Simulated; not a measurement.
**MnN: biaxial against axial strain**

This session takes MnN and sets out to map the energy over biaxial and axial strain.

Method: DFT PBE, scalar-relativistic, plane waves, PAW.

## (1) The starting structure

Symmetry: F-43m, No. 216, cubic system. The conventional cell has a = 4.231 Å, b = 4.231 Å, c = 4.231 Å, α = 90.00°, β = 90.00°, γ = 90.00°. Around Mn (site symmetry -43m) lie 4 N at 1.83 Å. Around N (site symmetry -43m) lie 4 Mn at 1.83 Å.

Structure file:

```xyz
2
Lattice="0.0000 2.1155 2.1155 2.1155 0.0000 2.1155 2.1155 2.1155 0.0000" Properties=species:S:1:pos:R:3 pbc="T T T"
Mn    0.0000    0.0000    0.0000
N     1.0577    1.0577    1.0577
```

It goes back to an entry of the Materials Project, which need not be the stable form.

No relaxation comes first: the listed cell is the starting point.

## (2) The reference cell

The reference gives a free energy of -4283.4435 eV, pressure 3.80 GPa, largest force 0.000 eV/Å and gap on the mesh none (metal). It was computed beforehand with the settings of the runs below.

## (3) The scan: biaxial against axial strain

The cell is strained by p along both x and y and by q along z, with fractional coordinates fixed.

## (4) At p = -0.080, q = -0.080

The input, input.yaml:

```yaml
crystal:
  lattice:
    - [0.0, 1.9462314892, 1.9462314892]
    - [1.9462314892, 0.0, 1.9462314892]
    - [1.9462314892, 1.9462314892, 0.0]
  atoms:
    - { symbol: Mn, position: [0.0, 0.0, 0.0] }
    - { symbol: "N", position: [0.25, 0.25, 0.25] }
basis:
  ecutwfc: 420
kpoints:
  mp_grid: { grid: [20, 20, 20] }
hamiltonian:
  xc: pbe
scf:
  occupations: { method: gaussian, width: 0.15 }
output:
  forces: true
  stress: true
  eigenvalues: true
```

Launch:

```bash
> dft run input.yaml --threads 1 --pin off --max-ram 1228MiB --backend cpu --events-out ev --progress --plain --runs-dir out
```

## (5) At p = -0.080, q = 0.000

input.yaml: that of step 4 with these lines changed.

```diff
@@ -2,4 +2,4 @@
   lattice:
-    - [0.0, 1.9462314892, 1.9462314892]
-    - [1.9462314892, 0.0, 1.9462314892]
+    - [0.0, 1.9462314892, 2.11546901]
+    - [1.9462314892, 0.0, 2.11546901]
     - [1.9462314892, 1.9462314892, 0.0]
```

## (6) At p = -0.080, q = 0.080

input.yaml: that of step 5 with these lines changed.

```diff
@@ -2,4 +2,4 @@
   lattice:
-    - [0.0, 1.9462314892, 2.11546901]
-    - [1.9462314892, 0.0, 2.11546901]
+    - [0.0, 1.9462314892, 2.2847065308]
+    - [1.9462314892, 0.0, 2.2847065308]
     - [1.9462314892, 1.9462314892, 0.0]
```

## (7) At p = 0.000, q = -0.080

input.yaml: that of step 6 with these lines changed.

```diff
@@ -2,5 +2,5 @@
   lattice:
-    - [0.0, 1.9462314892, 2.2847065308]
-    - [1.9462314892, 0.0, 2.2847065308]
-    - [1.9462314892, 1.9462314892, 0.0]
+    - [0.0, 2.11546901, 1.9462314892]
+    - [2.11546901, 0.0, 1.9462314892]
+    - [2.11546901, 2.11546901, 0.0]
   atoms:
```

## (8) p = 0.000, q = 0.080

input.yaml: that of step 7 with these lines changed.

```diff
@@ -2,4 +2,4 @@
   lattice:
-    - [0.0, 2.11546901, 1.9462314892]
-    - [2.11546901, 0.0, 1.9462314892]
+    - [0.0, 2.11546901, 2.2847065308]
+    - [2.11546901, 0.0, 2.2847065308]
     - [2.11546901, 2.11546901, 0.0]
```

## (9) At p = 0.080, q = -0.080

input.yaml: that of step 8 with these lines changed.

```diff
@@ -2,5 +2,5 @@
   lattice:
-    - [0.0, 2.11546901, 2.2847065308]
-    - [2.11546901, 0.0, 2.2847065308]
-    - [2.11546901, 2.11546901, 0.0]
+    - [0.0, 2.2847065308, 1.9462314892]
+    - [2.2847065308, 0.0, 1.9462314892]
+    - [2.2847065308, 2.2847065308, 0.0]
   atoms:
```

## (10) At p = 0.080, q = 0.000

input.yaml: that of step 9 with these lines changed.

```diff
@@ -2,4 +2,4 @@
   lattice:
-    - [0.0, 2.2847065308, 1.9462314892]
-    - [2.2847065308, 0.0, 1.9462314892]
+    - [0.0, 2.2847065308, 2.11546901]
+    - [2.2847065308, 0.0, 2.11546901]
     - [2.2847065308, 2.2847065308, 0.0]
```

(Steps that only read results are left out.)

Before running it: what results should come out? Wanted: highest point; lowest point away from the origin.

The runs gave:

| quantity | value |
| --- | --- |
| highest point | 685.2 meV/atom at (p, q) = (-0.080, -0.080) |
| lowest point away from the origin | 40.5 meV/atom at (0.000, 0.080) |

No computed point lies below the origin. The gap on the mesh runs from 0.00 to 0.12 eV over the map. The final runs have no spin polarisation, so no magnetic state was tried and one may lie lower.

Counted by bands, a gap of 0.05 eV stays open on the mesh in one run that reads as metallic: the smearing reaches across it.

Cost: 8 timed runs behind this (inputs of 2 atoms; 1 unconverged or failed) lasted 5.6 to 18 s of wall time each (median 15 s), on one thread (processor not recorded). The program was a development build.
